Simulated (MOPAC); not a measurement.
# A workflow on C2H6Cl2Si2 (SMILES Cl[Si]1(Cl)CC[SiH2]1), part 3 of 3

MOPAC 23.2.5. The steps go on from the part before.

## 6. The triplet: a geometry optimisation at PM3 (COSMO water) (run 5)

Contents of input.mop:

```
PM3 TRIPLET EF EPS=78.4 GNORM=0.1 UHF CYCLES=200 AUX(PRECISION=6) T=10M THREADS=1
C2H6Cl2Si2, PM3

Cl     0.482639 +1    -2.852005 +1    -1.200487 +1
Si     0.626403 +1    -1.244843 +1     0.126889 +1
Cl     2.256058 +1    -1.788480 +1     1.312583 +1
C      0.832014 +1     0.427403 +1    -0.735017 +1
C     -0.365629 +1     1.185371 +1    -0.227385 +1
Si    -1.264974 +1    -0.023227 +1     0.939148 +1
H      1.788784 +1     0.905599 +1    -0.467048 +1
H      0.838485 +1     0.318819 +1    -1.832258 +1
H     -1.035934 +1     1.501383 +1    -1.043080 +1
H     -0.080965 +1     2.102233 +1     0.313773 +1
H     -2.614757 +1    -0.451079 +1     0.492440 +1
H     -1.273981 +1     0.365751 +1     2.372136 +1
```

Command:

```sh
mopac input.mop
```

input.out:

```text
MOPAC v23.2.5
PM3 CALCULATION RESULTS

 *  PM3        - The PM3 Hamiltonian to be used
 *  TRIPLET    - SPIN STATE DEFINED AS A TRIPLET
 *  UHF        - UNRESTRICTED HARTREE-FOCK CALCULATION
 *  EPS=78.4   - USE COSMO IMPLICIT SOLVATION MODEL
 *  EF         - USE EF ROUTINE FOR MINIMUM SEARCH
 *  THREADS=1  - MULTI-THREADING NOT USED
 *  CYCLES=    - DO A MAXIMUM OF 200 STEPS
 *  GNORM      - EXIT WHEN GRADIENT NORM DROPS BELOW 0.100
 *  AUX        - OUTPUT AUXILIARY INFORMATION
PM3 TRIPLET EF EPS=78.4 GNORM=0.1 UHF CYCLES=200 AUX(PRECISION=6) T=10M THREADS=1
 C2H6Cl2Si2, PM3

   ATOM   CHEMICAL          X               Y               Z
  NUMBER   SYMBOL      (ANGSTROMS)     (ANGSTROMS)     (ANGSTROMS)

     1      Cl          0.48263900  *  -2.85200500  *  -1.20048700  *
     2      Si          0.62640300  *  -1.24484300  *   0.12688900  *
     3      Cl          2.25605800  *  -1.78848000  *   1.31258300  *
     4       C          0.83201400  *   0.42740300  *  -0.73501700  *
     5       C         -0.36562900  *   1.18537100  *  -0.22738500  *
     6      Si         -1.26497400  *  -0.02322700  *   0.93914800  *
     7       H          1.78878400  *   0.90559900  *  -0.46704800  *
     8       H          0.83848500  *   0.31881900  *  -1.83225800  *
     9       H         -1.03593400  *   1.50138300  *  -1.04308000  *
    10       H         -0.08096500  *   2.10223300  *   0.31377300  *
    11       H         -2.61475700  *  -0.45107900  *   0.49244000  *
    12       H         -1.27398100  *   0.36575100  *   2.37213600  *

          CARTESIAN COORDINATES

    NO.       ATOM           X           Y           Z

     1        Cl          0.4826     -2.8520     -1.2005
     2        Si          0.6264     -1.2448      0.1269
     3        Cl          2.2561     -1.7885      1.3126
     4         C          0.8320      0.4274     -0.7350
     5         C         -0.3656      1.1854     -0.2274
     6        Si         -1.2650     -0.0232      0.9391
     7         H          1.7888      0.9056     -0.4670
     8         H          0.8385      0.3188     -1.8323
     9         H         -1.0359      1.5014     -1.0431
    10         H         -0.0810      2.1022      0.3138
    11         H         -2.6148     -0.4511      0.4924
    12         H         -1.2740      0.3658      2.3721

           Empirical Formula: C2 H6 Cl2 Si2  =    12 atoms

      MOLECULAR POINT GROUP   :   Cs

 TRIPLET STATE CALCULATION

          UHF CALCULATION, NO. OF ALPHA ELECTRONS =   19
                           NO. OF BETA  ELECTRONS =   17

          Geometry optimization using EF

          DIAGONAL MATRIX USED AS START HESSIAN

 CYCLE:     1 TIME:   0.016 TIME LEFT: 10.00M  GRAD.:    70.673 HEAT: -41.51829
 CYCLE:     2 TIME:   0.008 TIME LEFT: 10.00M  GRAD.:    49.198 HEAT: -45.44317
 CYCLE:     3 TIME:   0.016 TIME LEFT: 10.00M  GRAD.:    70.802 HEAT: -45.70472
 CYCLE:     4 TIME:   0.008 TIME LEFT: 10.00M  GRAD.:    52.652 HEAT: -46.58981
 CYCLE:     5 TIME:   0.016 TIME LEFT: 10.00M  GRAD.:    24.546 HEAT: -47.29445
 CYCLE:     6 TIME:   0.008 TIME LEFT: 10.00M  GRAD.:    15.464 HEAT: -47.58949
 CYCLE:     7 TIME:   0.008 TIME LEFT: 10.00M  GRAD.:    10.177 HEAT: -47.77306
 CYCLE:     8 TIME:   0.008 TIME LEFT: 10.00M  GRAD.:     8.125 HEAT: -47.80042
 CYCLE:     9 TIME:   0.008 TIME LEFT: 10.00M  GRAD.:    15.128 HEAT: -47.94122
 CYCLE:    10 TIME:   0.008 TIME LEFT: 10.00M  GRAD.:    12.876 HEAT: -48.15996
[... 122 lines of further cycles ...]
 CYCLE:   133 TIME:   0.008 TIME LEFT:  9.98M  GRAD.:     0.187 HEAT: -65.05908
 CYCLE:   134 TIME:   0.008 TIME LEFT:  9.98M  GRAD.:     0.195 HEAT: -65.06357
 CYCLE:   135 TIME:   0.008 TIME LEFT:  9.98M  GRAD.:     0.204 HEAT: -65.06141
 CYCLE:   136 TIME:   0.008 TIME LEFT:  9.98M  GRAD.:     0.190 HEAT: -65.05684
 CYCLE:   137 TIME:   0.008 TIME LEFT:  9.98M  GRAD.:     0.210 HEAT: -65.06326
 CYCLE:   138 TIME:   0.008 TIME LEFT:  9.98M  GRAD.:     0.192 HEAT: -65.06249
 CYCLE:   139 TIME:   0.008 TIME LEFT:  9.98M  GRAD.:     0.191 HEAT: -65.05709
 CYCLE:   140 TIME:   0.008 TIME LEFT:  9.98M  GRAD.:     0.184 HEAT: -65.05677
 CYCLE:   141 TIME:   0.016 TIME LEFT:  9.98M  GRAD.:     0.229 HEAT: -65.05778
 CYCLE:   142 TIME:   0.023 TIME LEFT:  9.98M  GRAD.:     2.566 HEAT: -65.05422

 HEAT OF FORMATION IS ESSENTIALLY STATIONARY

 -------------------------------------------------------------------------------
 PM3 TRIPLET EF EPS=78.4 GNORM=0.1 UHF CYCLES=200 AUX(PRECISION=6) T=10M THREADS=1
 C2H6Cl2Si2, PM3

     GEOMETRY OPTIMISED USING EIGENVECTOR FOLLOWING (EF).
     SCF FIELD WAS ACHIEVED

                              PM3 CALCULATION

          FINAL HEAT OF FORMATION =        -65.05422 KCAL/MOL =    -272.18687 KJ/MOL
          VAN DER WAALS AREA      =        171.11 SQUARE ANGSTROMS

          DIELECTRIC ENERGY       =         -0.33969 EV
          COSMO AREA              =        171.11 SQUARE ANGSTROMS
          COSMO VOLUME            =        177.41 CUBIC ANGSTROMS

          GRADIENT NORM           =          2.56588          =       0.74071 PER ATOM
          IONIZATION POTENTIAL    =          7.117238 EV
          ALPHA SOMO LUMO (EV)    =         -7.117 -0.516
          BETA  SOMO LUMO (EV)    =         -9.890 -1.729
          NO. OF ALPHA ELECTRONS  =         19
          NO. OF BETA  ELECTRONS  =         17
          MOLECULAR WEIGHT        =        157.1464         POINT GROUP:  C1

          MOLECULAR DIMENSIONS (Angstroms)

            Atom       Atom       Distance
            H    12   Cl     1     5.57642
            H     9   Cl     3     4.81530
            H     7    H    11     3.35749

          SCF CALCULATIONS        =        168

          WALL-CLOCK TIME         =      1.352 SECONDS
          COMPUTATION TIME        =      1.354 SECONDS

       FINAL  POINT  AND  DERIVATIVES

   PARAMETER     ATOM    TYPE            VALUE        GRADIENT
      1          1 Cl    CARTESIAN X     0.446451      0.016790  KCAL/ANGSTROM
      2          1 Cl    CARTESIAN Y    -2.789482     -0.081935  KCAL/ANGSTROM
      3          1 Cl    CARTESIAN Z    -1.317364      0.003436  KCAL/ANGSTROM
      4          2 Si    CARTESIAN X     0.590292     -0.123125  KCAL/ANGSTROM
      5          2 Si    CARTESIAN Y    -1.322218      0.094729  KCAL/ANGSTROM
      6          2 Si    CARTESIAN Z     0.183682     -0.041389  KCAL/ANGSTROM
      7          3 Cl    CARTESIAN X     2.313902      0.186972  KCAL/ANGSTROM
      8          3 Cl    CARTESIAN Y    -1.898823      0.008307  KCAL/ANGSTROM
      9          3 Cl    CARTESIAN Z     1.238737      0.070332  KCAL/ANGSTROM
     10          4  C    CARTESIAN X     0.826961     -1.023959  KCAL/ANGSTROM
     11          4  C    CARTESIAN Y     0.385136      0.568003  KCAL/ANGSTROM
     12          4  C    CARTESIAN Z    -0.574975     -0.474743  KCAL/ANGSTROM
     13          5  C    CARTESIAN X    -0.415184      0.616911  KCAL/ANGSTROM
     14          5  C    CARTESIAN Y     1.176521      0.650098  KCAL/ANGSTROM
     15          5  C    CARTESIAN Z    -0.282053     -0.851277  KCAL/ANGSTROM
     16          6 Si    CARTESIAN X    -1.446081     -0.167894  KCAL/ANGSTROM
     17          6 Si    CARTESIAN Y     0.215462      0.169068  KCAL/ANGSTROM
     18          6 Si    CARTESIAN Z     0.915664      0.200616  KCAL/ANGSTROM
     19          7  H    CARTESIAN X     1.727821      0.021877  KCAL/ANGSTROM
     20          7  H    CARTESIAN Y     0.854652     -0.016709  KCAL/ANGSTROM
     21          7  H    CARTESIAN Z    -0.140064     -0.104538  KCAL/ANGSTROM
     22          8  H    CARTESIAN X     1.024986     -0.090328  KCAL/ANGSTROM
     23          8  H    CARTESIAN Y     0.300650      0.000667  KCAL/ANGSTROM
     24          8  H    CARTESIAN Z    -1.657128      0.591223  KCAL/ANGSTROM
     25          9  H    CARTESIAN X    -1.008419      0.690539  KCAL/ANGSTROM
     26          9  H    CARTESIAN Y     1.353852     -0.177046  KCAL/ANGSTROM
     27          9  H    CARTESIAN Z    -1.198041      1.091167  KCAL/ANGSTROM
     28         10  H    CARTESIAN X    -0.176809     -0.252520  KCAL/ANGSTROM
     29         10  H    CARTESIAN Y     2.181786     -0.993991  KCAL/ANGSTROM
     30         10  H    CARTESIAN Z     0.107934     -0.328516  KCAL/ANGSTROM
     31         11  H    CARTESIAN X    -0.722981      0.067653  KCAL/ANGSTROM
     32         11  H    CARTESIAN Y    -1.189857     -0.101979  KCAL/ANGSTROM
     33         11  H    CARTESIAN Z     1.199309      0.013804  KCAL/ANGSTROM
     34         12  H    CARTESIAN X    -2.016250      0.057083  KCAL/ANGSTROM
     35         12  H    CARTESIAN Y     0.850158     -0.119212  KCAL/ANGSTROM
     36         12  H    CARTESIAN Z     2.115510     -0.170115  KCAL/ANGSTROM

   ATOM   CHEMICAL          X               Y               Z
  NUMBER   SYMBOL      (ANGSTROMS)     (ANGSTROMS)     (ANGSTROMS)

     1      Cl          0.44645098  *  -2.78948171  *  -1.31736367  *
     2      Si          0.59029220  *  -1.32221807  *   0.18368219  *
     3      Cl          2.31390155  *  -1.89882256  *   1.23873730  *
     4       C          0.82696074  *   0.38513634  *  -0.57497525  *
     5       C         -0.41518360  *   1.17652054  *  -0.28205315  *
     6      Si         -1.44608086  *   0.21546157  *   0.91566420  *
     7       H          1.72782070  *   0.85465165  *  -0.14006426  *
     8       H          1.02498591  *   0.30064982  *  -1.65712755  *
     9       H         -1.00841907  *   1.35385169  *  -1.19804121  *
    10       H         -0.17680869  *   2.18178601  *   0.10793376  *
    11       H         -0.72298129  *  -1.18985710  *   1.19930929  *
    12       H         -2.01624963  *   0.85015758  *   2.11551030  *

                             CARTESIAN COORDINATES

   1   Cl        0.446450979    -2.789481709    -1.317363674
   2   Si        0.590292196    -1.322218073     0.183682193
   3   Cl        2.313901547    -1.898822560     1.238737304
   4    C        0.826960742     0.385136342    -0.574975249
   5    C       -0.415183597     1.176520538    -0.282053148
   6   Si       -1.446080860     0.215461575     0.915664196
   7    H        1.727820700     0.854651647    -0.140064258
   8    H        1.024985910     0.300649823    -1.657127551
   9    H       -1.008419073     1.353851688    -1.198041209
  10    H       -0.176808689     2.181786006     0.107933761
  11    H       -0.722981295    -1.189857097     1.199309292
  12    H       -2.016249626     0.850157584     2.115510304

           Empirical Formula: C2 H6 Cl2 Si2  =    12 atoms

      MOLECULAR POINT GROUP   :   C1

          ALPHA EIGENVALUES
 -55.58322 -55.01351 -33.66315 -22.15896 -17.17037 -15.73066 -14.64031 -14.04411
 -13.22920 -12.79469 -12.40997 -11.71267 -11.24991 -11.00078 -10.98694 -10.80044
 -10.15995  -8.08393  -7.11724  -0.51594  -0.18590   0.49908   0.88999   1.48785
   1.80353   3.96891   4.20635   4.33280   4.83410   4.87707

           BETA EIGENVALUES
 -55.44935 -54.87827 -33.61375 -22.09233 -16.94586 -15.60368 -14.56480 -13.84034
 -13.04191 -12.69320 -12.32208 -11.58123 -11.19015 -10.97496 -10.85518 -10.80521
  -9.89045  -1.72923  -1.09907  -0.03201   0.46780   0.75207   1.34755   1.87375
   2.38473   4.01039   4.25690   4.36138   4.85550   4.90407

              NET ATOMIC CHARGES AND DIPOLE CONTRIBUTIONS

  ATOM NO.   TYPE          CHARGE      No. of ELECS.   s-Pop       p-Pop
    1         Cl          -0.391998        7.3920     1.97119     5.42080
    2         Si           0.709416        3.2906     1.23414     2.05644
    3         Cl          -0.385177        7.3852     1.97094     5.41424
    4          C          -0.272824        4.2728     1.17669     3.09613
    5          C          -0.253402        4.2534     1.16596     3.08744
    6         Si           0.318323        3.6817     1.12338     2.55830
    7          H           0.091946        0.9081     0.90805
    8          H           0.089688        0.9103     0.91031
    9          H           0.088198        0.9118     0.91180
   10          H           0.086662        0.9133     0.91334
   11          H           0.032786        0.9672     0.96721
   12          H          -0.113618        1.1136     1.11362
 DIPOLE           X         Y         Z       TOTAL
 POINT-CHG.    -4.209     3.990     1.107     5.904
 HYBRID         1.451     0.773    -0.272     1.666
 SUM           -2.758     4.762     0.836     5.567

          ATOMIC ORBITAL ELECTRON POPULATIONS

     Atom    s        px        py        pz
    1 Cl   1.97119   1.96211   1.73789   1.72081
    2 Si   1.23414   0.68940   0.71085   0.65620
    3 Cl   1.97094   1.63569   1.93229   1.84626
    4  C   1.17669   0.99343   1.05176   1.05094
    5  C   1.16596   1.00752   1.01793   1.06199
    6 Si   1.12338   0.89693   0.80943   0.85193
    7  H   0.90805
    8  H   0.91031
    9  H   0.91180
   10  H   0.91334
   11  H   0.96721
   12  H   1.11362

                    (SZ)    =    1.000000
                    (S**2)  =    2.032030

          ATOMIC ORBITAL SPIN POPULATIONS

    Atom   Total    s     px     py     pz
         Atomic
    1 Cl  0.0497  0.001  0.001  0.002  0.046
    2 Si  0.5428  0.270  0.155  0.018  0.100
    3 Cl  0.0352  0.000  0.052 -0.005 -0.013
    4  C  0.0817  0.007  0.009  0.051  0.014
    5  C -0.0909 -0.014 -0.012 -0.020 -0.044
    6 Si  1.4747  0.251  0.590  0.326  0.308
    7  H -0.0042 -0.004
    8  H -0.0011 -0.001
    9  H  0.0242  0.024
   10  H  0.0285  0.029
   11  H -0.0933 -0.093
   12  H -0.0473 -0.047

 *                    *
 * JOB ENDED NORMALLY *
 *                    *

 TOTAL JOB TIME:             1.36 SECONDS

 == MOPAC DONE ==
```

It took 1.7 s on 1 thread of Arm Neoverse N1, shared host.

Steps, from the record of the run:

```
step  energy from the first frame kept (eV)  largest force (eV/Å)
   0                                 0.0000                2.3850
   6                                -0.2712                0.2443
  12                                -0.3098                0.1855
  18                                -0.3219                0.0223
  24                                -0.3226                0.0096
  30                                -0.3226                0.0063
  36                                -0.3236                0.0704
  42                                -0.3332                0.1765
  48                                -0.4480                0.4717
  54                                -0.5291                0.2572
  60                                -0.7303                0.8531
  66                                -0.8527                0.3744
  72                                -0.9475                0.2073
  78                                -1.0111                0.0810
  84                                -1.0196                0.0600
  90                                -1.0200                0.0063
  96                                -1.0201                0.0348
 102                                -1.0206                0.0067
 108                                -1.0210                0.0064
 114                                -1.0207                0.0762
 120                                -1.0203                0.0111
 126                                -1.0210                0.0047
 132                                -1.0208                0.0041
 138                                -1.0207                0.0043
 141                                -1.0206                0.0565
```

After the run. Bond lengths: Cl1–Si2 2.104 Å, Si2–Cl3 2.102 Å, Si2–C4 1.883 Å, C4–C5 1.502 Å, C5–Si6 1.850 Å, C4–H7 1.105 Å, C4–H8 1.103 Å, C5–H9 1.106 Å, C5–H10 1.104 Å, Si2–H11 1.665 Å, Si6–H11 1.606 Å, Si6–H12 1.472 Å. Some angles: Cl1–Si2–Cl3 102.9°, Cl1–Si2–C4 110.7°, Cl3–Si2–C4 110.4°, Si2–C4–C5 107.2°, C4–C5–Si6 108.3°, Si2–H11–Si6 108.5°, Cl1–Si2–H11 115.9°, Cl3–Si2–H11 111.2°, C4–Si2–H11 105.8°, Si2–C4–H7 109.2°.

## 7. Results

What follows sums up all 3 parts.

```
                                        quantity                  value
                       run 1, PM3: dipole moment                 4.95 D
                         run 1, PM3: HOMO energy               -8.79 eV
                         run 1, PM3: LUMO energy               -1.57 eV
                       run 1, PM3: HOMO–LUMO gap                7.22 eV
                   run 1, PM3: heat of formation         -83.8 kcal/mol
          run 2, PM3: lowest harmonic wavenumber  156i cm⁻¹ (imaginary)
         run 2, PM3: highest harmonic wavenumber              3094 cm⁻¹
                        run 3, PM3: total energy           -40.82078 Eh
                    triplet, run 4: total energy           -40.75347 Eh
                   triplet, run 4: dipole moment                 4.80 D
      triplet, run 4: HOMO energy (over α and β)               -7.12 eV
      triplet, run 4: LUMO energy (over α and β)               -3.49 eV
               triplet, run 4: heat of formation         -41.5 kcal/mol
                            triplet, run 4: ⟨S²⟩                  2.022
                   triplet, run 5: dipole moment                 5.57 D
      triplet, run 5: HOMO energy (over α and β)               -7.12 eV
      triplet, run 5: LUMO energy (over α and β)               -1.73 eV
               triplet, run 5: heat of formation         -65.1 kcal/mol
                            triplet, run 5: ⟨S²⟩                  2.032
vertical energy of the triplet above the singlet               1.832 eV
```

At this shape the triplet lies 1.83 eV (42 kcal/mol) above the singlet. The optimisation (run 1, PM3) took 83 steps and changed the energy by -0.807 eV. 1 mode is imaginary (lowest 156i cm⁻¹): a first-order saddle point. The optimisation (triplet, run 5) stopped short of its gradient threshold. The optimisation (triplet, run 5) took 141 steps and changed the energy by -1.021 eV.
